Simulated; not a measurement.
# interstitial B in Si: molecular dynamics, part 3 of 3

The plan is to see whether the interstitial stays in its void or moves on. The start is relaxed first. Runs: 150 steps of 1 fs at constant energy, with velocities drawn for 3000 K; 100 steps of 1 fs under a Langevin thermostat at 2100 K. The host cell (diamond) has 16 atoms; the extra atom is the last.

DFT PBE, plane waves, PAW, scalar-relativistic, collinear spin. Earlier steps stand in the parts before.

### Step 11. Frames from the trajectory

Positions (Å) and forces (eV/Å):

```xyz
17
Lattice="0.000 5.430 5.430 5.430 0.000 5.430 5.430 5.430 0.000" Properties=species:S:1:pos:R:3:forces:R:3 pbc="T T T" time_fs=17.0 T=1916 dE=0.6078
Si   -0.345    0.235    0.100    1.045   -1.043    1.519
Si    1.383    1.370    1.402   -0.349    0.480    0.836
Si    2.837    2.057   -0.383   -1.491    1.701    1.055
Si    3.573    4.181    1.135    0.010   -0.967    0.006
Si    2.929    0.434    3.035   -1.083    1.629    0.105
Si    4.467    1.894    4.209    0.314    0.903   -1.691
Si    5.670    2.811    2.034   -0.647   -0.171    0.202
Si    6.857    4.130    3.554    0.475   -0.648    0.666
Si    0.089    2.714    3.146   -1.684   -1.923   -2.493
Si    1.074    4.128    4.449    2.091    1.199    0.761
Si    2.341    5.558    2.762    1.275   -1.174    1.831
Si    4.427    6.190    4.146    0.239   -0.124   -1.163
Si    2.939    3.007    5.577   -1.923   -0.351   -0.285
Si    3.623    4.123    7.402    2.533   -2.201    0.056
Si    5.444    4.525    5.467    0.383    0.406    0.129
Si    6.875    6.485    6.359   -0.542    0.880   -1.301
B     6.789    7.075    9.117   -0.646    1.404   -0.235
17
Lattice="0.000 5.430 5.430 5.430 0.000 5.430 5.430 5.430 0.000" Properties=species:S:1:pos:R:3:forces:R:3 pbc="T T T" time_fs=33.0 T=2204 dE=0.2080
Si   -0.446    0.126    0.112    0.051   -0.088    0.668
Si    1.346    1.295    1.315   -1.666   -0.546    2.742
Si    2.694    1.907   -0.261    0.700    1.470   -2.003
Si    3.429    3.857    1.072    0.514    0.282   -0.036
Si    3.007    0.498    3.069   -1.577   -0.374   -0.797
Si    4.589    1.953    4.065   -0.383    0.279    0.776
Si    5.771    2.832    2.006   -2.030    0.780   -0.414
Si    6.647    4.225    3.544    1.561    0.741    0.406
Si    0.098    2.764    2.888   -0.329   -0.491    0.417
Si    1.155    4.303    4.503    1.178   -1.112   -1.534
Si    2.538    5.483    2.732    0.296   -0.546    1.252
Si    4.463    6.203    4.147    0.276    0.160   -0.775
Si    2.826    2.933    5.660   -0.992   -0.376   -1.239
Si    3.754    4.143    7.316    1.965   -0.808    0.249
Si    5.725    4.541    5.631   -0.715    0.418    0.187
Si    6.733    6.569    6.375    1.097   -0.411   -0.445
B     6.942    7.267    8.799    0.054    0.624    0.546
17
Lattice="0.000 5.430 5.430 5.430 0.000 5.430 5.430 5.430 0.000" Properties=species:S:1:pos:R:3:forces:R:3 pbc="T T T" time_fs=50.0 T=1935 dE=1.0433
Si   -0.534    0.016    0.208    0.848   -0.102   -0.966
Si    1.171    1.153    1.535    1.079   -0.890   -0.762
Si    2.606    1.841   -0.317   -0.149   -0.009   -0.780
Si    3.329    3.655    1.028    0.392    1.413    0.385
Si    3.070    0.423    3.143   -1.271   -0.712   -0.744
Si    4.644    2.020    3.949   -0.859   -0.372    1.520
Si    5.651    2.995    1.944   -0.945   -0.034    0.100
Si    6.499    4.336    3.621    1.144    0.673   -0.355
Si    0.019    2.735    2.615    1.869   -0.840    3.333
Si    1.316    4.376    4.366   -0.753   -0.817   -0.449
Si    2.739    5.463    2.758   -0.292    0.117    0.200
Si    4.596    6.260    4.107    0.057    0.260   -0.270
Si    2.666    2.851    5.654    0.592    0.479   -1.139
Si    3.992    4.069    7.267   -1.801    1.220   -1.408
Si    5.990    4.505    5.822   -0.460   -0.681    0.690
Si    6.540    6.644    6.293    0.912    0.320    0.294
B     7.195    7.415    8.567   -0.362   -0.024    0.351
17
Lattice="0.000 5.430 5.430 5.430 0.000 5.430 5.430 5.430 0.000" Properties=species:S:1:pos:R:3:forces:R:3 pbc="T T T" time_fs=67.0 T=1941 dE=1.4961
Si   -0.513   -0.093    0.275    0.609   -0.209   -1.338
Si    1.040    0.963    1.728    1.397   -0.287   -1.435
Si    2.539    1.821   -0.476   -0.326   -0.139    0.036
Si    3.206    3.640    1.019    0.095    0.911    0.129
Si    3.006    0.340    3.239    0.653   -0.098   -0.960
Si    4.620    2.096    3.947   -0.955   -0.630    0.778
Si    5.491    3.203    1.884    0.009   -0.945    0.532
Si    6.457    4.584    3.558   -0.184   -0.406    1.211
Si    0.034    2.699    2.706    0.513    1.195    1.607
Si    1.380    4.356    4.124   -2.283   -1.305    1.333
Si    2.843    5.396    2.861    0.509    1.545   -1.370
Si    4.675    6.363    4.038   -0.023   -0.192    0.826
Si    2.580    2.834    5.438    1.287    0.217   -0.203
Si    4.077    4.097    7.068   -1.478    0.344   -0.378
Si    6.256    4.476    6.082    0.095   -0.984   -0.806
Si    6.355    6.723    6.202    0.551    1.502    0.146
B     7.283    7.441    8.428   -0.468   -0.519   -0.108
17
Lattice="0.000 5.430 5.430 5.430 0.000 5.430 5.430 5.430 0.000" Properties=species:S:1:pos:R:3:forces:R:3 pbc="T T T" time_fs=83.0 T=1602 dE=2.7170
Si   -0.442   -0.115    0.212    0.331   -0.073   -1.002
Si    1.083    0.920    1.763    0.145    1.755   -1.637
Si    2.418    1.785   -0.563   -0.503    0.457   -0.182
Si    3.062    3.772    1.002    2.498   -0.362   -0.049
Si    3.014    0.397    3.332    1.801    0.113   -1.128
Si    4.504    2.187    3.939    0.188   -0.604   -0.099
Si    5.372    3.308    1.869    0.316   -1.201    0.735
Si    6.501    4.800    3.448   -1.249   -1.993    1.919
Si   -0.047    2.763    2.912    0.058    1.911   -2.236
Si    1.288    4.331    3.984   -1.175    0.289    1.143
Si    2.934    5.503    2.936   -0.928    0.629   -1.509
Si    4.718    6.440    3.994   -0.022   -1.390    2.212
Si    2.599    2.874    5.177    0.466   -0.199    0.899
Si    3.988    4.164    6.815    0.041   -0.371    1.071
Si    6.407    4.316    6.249   -2.625    1.226   -1.045
Si    6.289    6.804    6.087    0.675    0.203    0.431
B     7.196    7.366    8.224   -0.015   -0.389    0.478
17
Lattice="0.000 5.430 5.430 5.430 0.000 5.430 5.430 5.430 0.000" Properties=species:S:1:pos:R:3:forces:R:3 pbc="T T T" time_fs=100.0 T=1459 dE=2.7436
Si   -0.311   -0.069    0.097   -0.750    0.326    0.066
Si    1.178    1.046    1.645   -0.347    1.142   -0.461
Si    2.254    1.863   -0.684   -0.149    0.799    0.533
Si    3.052    3.918    1.068    1.986   -0.049   -0.153
Si    3.269    0.435    3.436   -0.129   -1.153   -0.734
Si    4.486    2.341    3.939    1.627   -0.661   -0.258
Si    5.306    3.352    1.970    0.551   -0.848   -0.249
Si    6.512    4.854    3.456    0.374   -0.571    0.670
Si   -0.167    2.975    2.920   -0.682   -1.120   -1.722
Si    1.166    4.419    3.982    1.006    0.894    0.142
Si    2.998    5.763    2.899   -1.351   -1.336   -1.271
Si    4.799    6.362    4.080    0.627    0.859    1.161
Si    2.584    2.844    4.971   -0.841    0.567    1.161
Si    3.933    4.220    6.602   -0.060   -0.077    1.198
Si    6.294    4.248    6.303   -1.221    1.016   -1.032
Si    6.378    6.888    6.053   -0.054   -0.185    0.963
B     7.146    7.288    8.196   -0.586    0.397   -0.017
```

Reading of run 2. Against a set 2100 K the second half averages 1717 K, going from 1935 to 1459 K over that half; 124 meV/atom has gone into potential energy, and a thermostat that acts over some 100 fs has not made it up in 100 fs. By the end 1 of 17 atoms (1 Si) stand more than 1.58 Å from where they began, which a hop or a large turn of a group can both give. The interstitial B17 strays up to 1.22 Å from where this run began and ends 1.17 Å from it (the host's drift taken out).

### Step 12. Results

What follows sums up all 3 parts.

```
                                    quantity                                     value
                     relaxation of the start                  11 moves, 0.141 eV lower
                               run 1: length                         150 steps of 1 fs
     run 1: temperature, first and last step                           3000 and 1023 K
             run 1: temperature, second half            mean 856 K, from 700 to 1023 K
        run 1: potential energy, second half  +261 meV/atom from this run's first step
   run 1: largest change of the total energy                             0.37 meV/atom
run 1: mean square displacement, second half                      Si 0.373, B 0.037 Å²
                               run 2: length                         100 steps of 1 fs
     run 2: temperature, first and last step                           1976 and 1459 K
             run 2: temperature, second half          mean 1717 K, from 1357 to 2075 K
        run 2: potential energy, second half  +124 meV/atom from this run's first step
run 2: mean square displacement, second half                        B 1.3, Si 0.448 Å²
```

In words: Mean temperatures of the second halves: 856 K, 1717 K. In the last run: the interstitial B17 strays up to 1.22 Å from where this run began and ends 1.17 Å from it (the host's drift taken out). Averages from a run of 100 fs with 17 atoms are rough.

Wall time of the runs with 17 atoms in the input: PBE relaxation, 2.7 min; PBE dynamics run (2 runs), 13 to 23 min each. They ran on one thread of Arm Neoverse V2. Launch command: `dft run input.yaml --threads 1 --pin off --max-ram 3072MiB --backend cpu --events-out ev --progress --plain --runs-dir out`. Each time covers all that its run computed. The machines were shared, and the program was a development build.
